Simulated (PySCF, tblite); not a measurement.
# C5H4BFO2: geometry, infrared bands and NMR shifts

Aim: predict the infrared bands and NMR shifts of C5H4BFO2 (`Bc1ccc(=O)oc1F`).

The runs use tblite 0.8.0 and PySCF 2.14.0, with density-fitted response routines of our own; the level of theory stands in each step. All values are computed, except where a source is named. Atoms count from 0, in the outputs and in this text.

## 1. Starting geometry

13 atoms, charge 0, multiplicity 1; geometry from: force field or distance geometry start.

Bonds of the start (Å): B0–C1 1.58, C1–C2 1.38, C2–C3 1.40, C3–C4 1.41, C4–O5 1.26, C4–O6 1.33, O6–C7 1.34, C7–F8 1.36, C7–C1 1.40, B0–H9 1.18, B0–H10 1.17, C2–H11 1.08, C3–H12 1.08.

## 2. Optimising the geometry with GFN2-xTB

What the job is given:

```
{"job": {"kind": "relax", "xc": "GFN2-xTB", "basis": "xTB"}, "charge": 0, "multiplicity": 1}
B      2.229400     0.529300    -0.243700
C      0.722900     0.081800    -0.084900
C     -0.288700     1.024000    -0.030400
C     -1.619800     0.616300     0.107000
C     -1.885200    -0.761000     0.228000
O     -3.073800    -1.162900     0.353500
O     -0.888100    -1.637500     0.174400
C      0.390700    -1.275300     0.041000
F      1.345900    -2.245600     0.003800
H      2.484000     1.678500    -0.330700
H      3.090100    -0.266000    -0.280300
H     -0.084500     2.082900    -0.114500
H     -2.427200     1.336100     0.159000
```

On the command line:

```sh
$ OMP_NUM_THREADS=1 python probes_run.py task.json out
```

The driver reads the jobs from task.json and runs them one after another.

The log of the run:

```text
step      E/eV     max force
  0    -729.24037    5.040
  1    -729.57354    4.431
  2    -729.71339    1.545
  3    -729.75063    0.793
  4    -729.77287    0.465
  5    -729.78944    0.438
  6    -729.79771    0.250
  7    -729.80126    0.131
  8    -729.80219    0.081
  9    -729.80278    0.069
 10    -729.80313    0.049
 11    -729.80332    0.047
 12    -729.80346    0.039
 13    -729.80360    0.035
 14    -729.80371    0.029
 15    -729.80378    0.019
 16    -729.80383    0.019
 17    -729.80389    0.024
 18    -729.80395    0.020
 19    -729.80401    0.020
 20    -729.80405    0.017
 21    -729.80408    0.016
 22    -729.80411    0.018
 23    -729.80415    0.016
 24    -729.80418    0.017
 25    -729.80421    0.012
 26    -729.80422    0.005
```

Along the way:

| step | energy from step 0 (eV) | largest force (eV/Å) |
| --- | --- | --- |
| 0 | 0.0000 | 5.0403 |
| 1 | -0.3332 | 4.4309 |
| 2 | -0.4730 | 1.5455 |
| 3 | -0.5103 | 0.7925 |
| 4 | -0.5325 | 0.4649 |
| 5 | -0.5491 | 0.4385 |
| 6 | -0.5573 | 0.2499 |
| 7 | -0.5609 | 0.1308 |
| 8 | -0.5618 | 0.0810 |
| 9 | -0.5624 | 0.0686 |
| 10 | -0.5628 | 0.0490 |
| 11 | -0.5630 | 0.0467 |
| 12 | -0.5631 | 0.0391 |
| 13 | -0.5632 | 0.0348 |
| 14 | -0.5633 | 0.0291 |
| 15 | -0.5634 | 0.0190 |
| 16 | -0.5635 | 0.0191 |
| 17 | -0.5635 | 0.0236 |
| 18 | -0.5636 | 0.0202 |
| 19 | -0.5636 | 0.0201 |
| 20 | -0.5637 | 0.0170 |
| 21 | -0.5637 | 0.0162 |
| 22 | -0.5637 | 0.0182 |
| 23 | -0.5638 | 0.0163 |
| 24 | -0.5638 | 0.0175 |
| 25 | -0.5638 | 0.0121 |
| 26 | -0.5639 | 0.0055 |

Distances of close pairs at the start and the end, largest changes first:

| bond | before (Å) | after (Å) | change (Å) |
| --- | --- | --- | --- |
| C4–O6 | 1.329 | 1.411 | +0.083 |
| C4–O5 | 1.261 | 1.196 | -0.065 |
| C1–C2 | 1.383 | 1.439 | +0.055 |
| C2–C3 | 1.399 | 1.350 | -0.048 |
| B0–C1 | 1.580 | 1.541 | -0.038 |
| C1–C7 | 1.403 | 1.366 | -0.037 |
| C7–F8 | 1.362 | 1.328 | -0.034 |
| C3–C4 | 1.408 | 1.441 | +0.033 |

The final coordinates are the input of the step that follows.

## 3. Vibrational analysis with GFN2-xTB

What the job is given:

```
{"job": {"kind": "ir", "xc": "GFN2-xTB", "basis": "xTB"}, "charge": 0, "multiplicity": 1}
B      2.250631     0.523148    -0.245090
C      0.777701     0.099915    -0.080411
C     -0.316736     1.032830    -0.030891
C     -1.597962     0.631394     0.113845
C     -1.947685    -0.761921     0.227245
O     -3.032855    -1.248118     0.358322
O     -0.846170    -1.642622     0.174170
C      0.379576    -1.201642     0.032207
F      1.239605    -2.212731     0.008969
H      2.502885     1.658676    -0.333592
H      3.088751    -0.285952    -0.279482
H     -0.079902     2.082718    -0.114436
H     -2.422225     1.324790     0.151416
```

The log of the run:

```text
mode    cm-1     km/mol
  1      92.7      3.76
  2     179.7      1.09
  3     207.9      0.39
  4     239.6      1.13
  5     255.1      1.12
  6     336.9      8.13
  7     405.0      3.65
  8     450.5      1.88
  9     483.6     19.91
 10     541.8      0.51
 11     620.5      5.82
 12     696.9     17.33
 13     729.9     46.16
 14     753.8     20.20
 15     811.6    223.01
 16     830.4      8.52
 17     835.5      0.00
 18     864.3     65.25
 19     930.9      0.24
 20    1033.2     69.10
 21    1113.7     25.60
 22    1157.3      3.65
 23    1201.1     49.82
 24    1239.1     51.66
 25    1272.5    216.27
 26    1371.7     77.98
 27    1512.0    270.20
 28    1625.7    259.94
 29    1791.4    790.82
 30    2668.9    104.14
 31    2716.6     85.02
 32    3093.7      6.84
 33    3120.5      2.20
```

The strongest bands and the atoms that carry them (share of the mass-weighted mode):

| cm⁻¹ | km/mol | atoms |
| --- | --- | --- |
| 812 | 223.0 | H10 28 %, H9 27 %, B0 22 % |
| 1272 | 216.3 | C7 40 %, O6 15 %, C1 14 %, H11 13 % |
| 1372 | 78.0 | C1 24 %, C2 22 %, C3 20 %, H11 16 % |
| 1512 | 270.2 | C7 34 %, C1 27 %, C2 17 %, C3 16 % |
| 1626 | 259.9 | C2 31 %, C3 29 %, C7 20 %, C1 13 % |
| 1791 | 790.8 | C4 62 %, O5 35 % |
| 2669 | 104.1 | H9 61 %, H10 35 % |
| 2717 | 85.0 | H10 57 %, H9 32 %, B0 11 % |

## 4. Shielding tensors: PBE0/pcSseg-1

The job, as its differences from that of step 3:

```diff
@@ -1,2 +1,2 @@
-{"job": {"kind": "ir", "xc": "GFN2-xTB", "basis": "xTB"}, "charge": 0, "multiplicity": 1}
+{"job": {"kind": "nmr", "xc": "PBE0", "basis": "pcSseg-1"}, "charge": 0, "multiplicity": 1}
 B      2.250631     0.523148    -0.245090
```

Method: GIAO PBE0/pcSseg-1 NMR shielding, non-relativistic, gas phase.

The log of the run:

```text
coarse grid: 12256 points
cycle   1  E = -467.1931255597  dE =  1.841e+00  |g| = 1.045e+00  |ddm| = 3.514e+00
cycle   2  E = -466.4832940066  dE =  7.098e-01  |g| = 2.171e+00  |ddm| = 2.534e+00
cycle   3  E = -467.3885588966  dE = -9.053e-01  |g| = 3.457e-01  |ddm| = 2.023e+00
cycle   4  E = -467.4088730484  dE = -2.031e-02  |g| = 1.202e-01  |ddm| = 3.180e-01
cycle   5  E = -467.4112044641  dE = -2.331e-03  |g| = 2.654e-02  |ddm| = 8.045e-02
cycle   6  E = -467.4113525143  dE = -1.481e-04  |g| = 8.091e-03  |ddm| = 2.785e-02
cycle   7  E = -467.4113637715  dE = -1.126e-05  |g| = 2.641e-03  |ddm| = 6.510e-03
cycle   8  E = -467.4113649700  dE = -1.199e-06  |g| = 8.517e-04  |ddm| = 2.710e-03
final grid: 122760 points
cycle   9  E = -467.4907025492  dE = -2.544e-05  |g| = 1.306e-02  |ddm| = 3.377e-02
cycle  10  E = -467.4906282732  dE =  7.428e-05  |g| = 2.363e-02  |ddm| = 2.694e-02
cycle  11  E = -467.4907337291  dE = -1.055e-04  |g| = 2.335e-03  |ddm| = 1.932e-02
cycle  12  E = -467.4907347408  dE = -1.012e-06  |g| = 5.192e-04  |ddm| = 2.012e-03
cycle  13  E = -467.4907347859  dE = -4.515e-08  |g| = 1.778e-04  |ddm| = 5.041e-04
cycle  14  E = -467.4907347915  dE = -5.574e-09  |g| = 7.259e-05  |ddm| = 1.878e-04
cycle  15  E = -467.4907347927  dE = -1.223e-09  |g| = 1.721e-05  |ddm| = 6.993e-05
cycle  16  E = -467.4907347928  dE = -7.367e-11  |g| = 6.681e-06  |ddm| = 2.058e-05
converged SCF energy = -467.4907347928

GIAO shielding tensors (ppm)
atom      isotropic    diamagn.    paramagn.     s11        s22        s33       span
  0 B       33.163     190.844    -157.681    -18.990    -13.008    131.487    150.477
  1 C       79.664     258.958    -179.294     12.013     43.294    183.686    171.673
  2 C       24.663     253.369    -228.706    -94.680     13.162    155.508    250.188
  3 C       70.635     256.963    -186.328    -18.136     78.726    151.314    169.450
  4 C       25.937     245.470    -219.533    -86.801     55.540    109.073    195.875
  5 O      -98.975     396.143    -495.118   -348.975   -206.211    258.261    607.236
  6 O       22.965     402.659    -379.694    -97.979    -20.395    187.268    285.246
  7 C        4.997     249.173    -244.176    -77.376     35.211     57.156    134.532
  8 F      206.935     471.878    -264.943     87.637    265.322    267.845    180.208
  9 H       24.743      29.629      -4.886     19.284     27.216     27.728      8.445
 10 H       24.516      29.287      -4.771     19.004     26.133     28.410      9.406
 11 H       23.709      31.860      -8.151     22.086     22.236     26.804      4.719
 12 H       25.399      30.120      -4.720     22.625     25.288     28.285      5.661
```

It took 66 s on 1 thread of Intel Xeon at 2.50GHz, shared host; peak memory 0.77 GiB.

The references, computed at this level on geometries of the same kind, shield at (ppm): 1H TMS 31.72, 13C TMS 186.9, 19F CFCl3 170.9, 17O H2O 336.1, 11B BF3·OEt2 100.1. Their shielding less the atom's gives the shift. The references are single molecules in the gas phase, so shifts against H2O, NH3, PH3, H3PO4 or CFCl3 are not on the usual liquid scales and can be off by tens of ppm. Atoms listed in one row are averaged.

| atoms | environment | σ (ppm) | δ (ppm) | δ scaled to CDCl3 |
| --- | --- | --- | --- | --- |
| C7 | aromatic carbon bearing fluorine | 5.0 | 181.9 | 175.6 |
| C2 | aromatic CH | 24.7 | 162.3 | 156.5 |
| C4 | ring carbonyl carbon | 25.9 | 161.0 | 155.2 |
| C3 | aromatic CH | 70.6 | 116.3 | 111.6 |
| C1 | substituted aromatic carbon | 79.7 | 107.3 | 102.8 |
| H11 | hydrogen on an aromatic CH | 23.71 | 8.01 | 7.66 |
| H9, H10 | hydrogen on a boron bonded to C | 24.63 | 7.09 | – |
| H12 | hydrogen on an aromatic CH | 25.40 | 6.32 | 6.06 |
| B0 | boron bonded to C, 2 H | 33.2 | 66.9 | – |
| O5 | carbonyl oxygen | -99.0 | 435.1 | – |
| O6 | aromatic ring oxygen | 23.0 | 313.1 | – |
| F8 | aryl fluorine | 206.9 | -36.0 | – |

The scaled column applies a straight-line fit of computed shieldings to shifts measured in CDCl3, and one for carbons that bear F (root-mean-square error 0.16 ppm for H, 1.9 ppm for C).

Charges from the same density, by scheme (e):

| atoms | Mulliken | IAO | Hirshfeld | ESP fit |
| --- | --- | --- | --- | --- |
| B0 | 0.28 | 0.00 | 0.12 | 0.29 |
| C1 | -0.56 | -0.25 | -0.13 | -0.44 |
| C2 | 0.05 | -0.07 | -0.01 | 0.14 |
| C3 | -0.25 | -0.25 | -0.07 | -0.65 |
| C4 | 0.55 | 0.50 | 0.20 | 0.91 |
| O5 | -0.36 | -0.41 | -0.25 | -0.52 |
| O6 | -0.41 | -0.26 | -0.07 | -0.42 |
| C7 | 0.71 | 0.57 | 0.22 | 0.69 |
| F8 | -0.22 | -0.22 | -0.04 | -0.17 |

Mayer bond orders: B0–C1 1.03, C1–C2 1.15, C2–C3 1.64, C3–C4 1.15, C4–O5 2.00, C4–O6 0.84, O6–C7 1.18, C7–F8 1.03, C7–C1 1.52.

Ring of atoms C1, C2, C3, C4, O6, C7: NICS(0) -1.9, NICS(1) -4.1, NICS(1)zz -6.5 ppm (means of both faces).

## 5. What came out

| quantity | value |
| --- | --- |
| strongest single infrared mode (GFN2-xTB) | 1791 cm⁻¹, 791 km/mol |
| zero-point energy (GFN2-xTB) | 50.3 kcal/mol |
| 13C shifts against TMS (PBE0/pcSseg-1) | 181.9, 162.3, 161.0, 116.3, 107.3 ppm |
| 1H shifts against TMS (PBE0/pcSseg-1, means over atoms taken as alike) | 8.01, 7.09, 6.32 ppm |
| 11B shifts against BF3·OEt2 (PBE0/pcSseg-1) | 66.9 ppm |
| 17O shifts against H2O (PBE0/pcSseg-1) | 435.1, 313.1 ppm |
| 19F shifts against CFCl3 (PBE0/pcSseg-1) | -36.0 ppm |

In words: Relaxing lowered the energy by 0.564 eV in 26 steps; the close pair that moved most is C4–O6, from 1.329 to 1.411 Å. All 33 modes are real, so the xTB geometry is a minimum. The strongest single mode, at 1791 cm⁻¹, moves mainly C4 and O5. Unscaled tight-binding wavenumbers are off by several per cent, some by more. Its intensities can rank the bands wrongly. At PBE0/pcSseg-1: Shielding is most anisotropic at O5 (span 607 ppm, paramagnetic term -495 ppm).
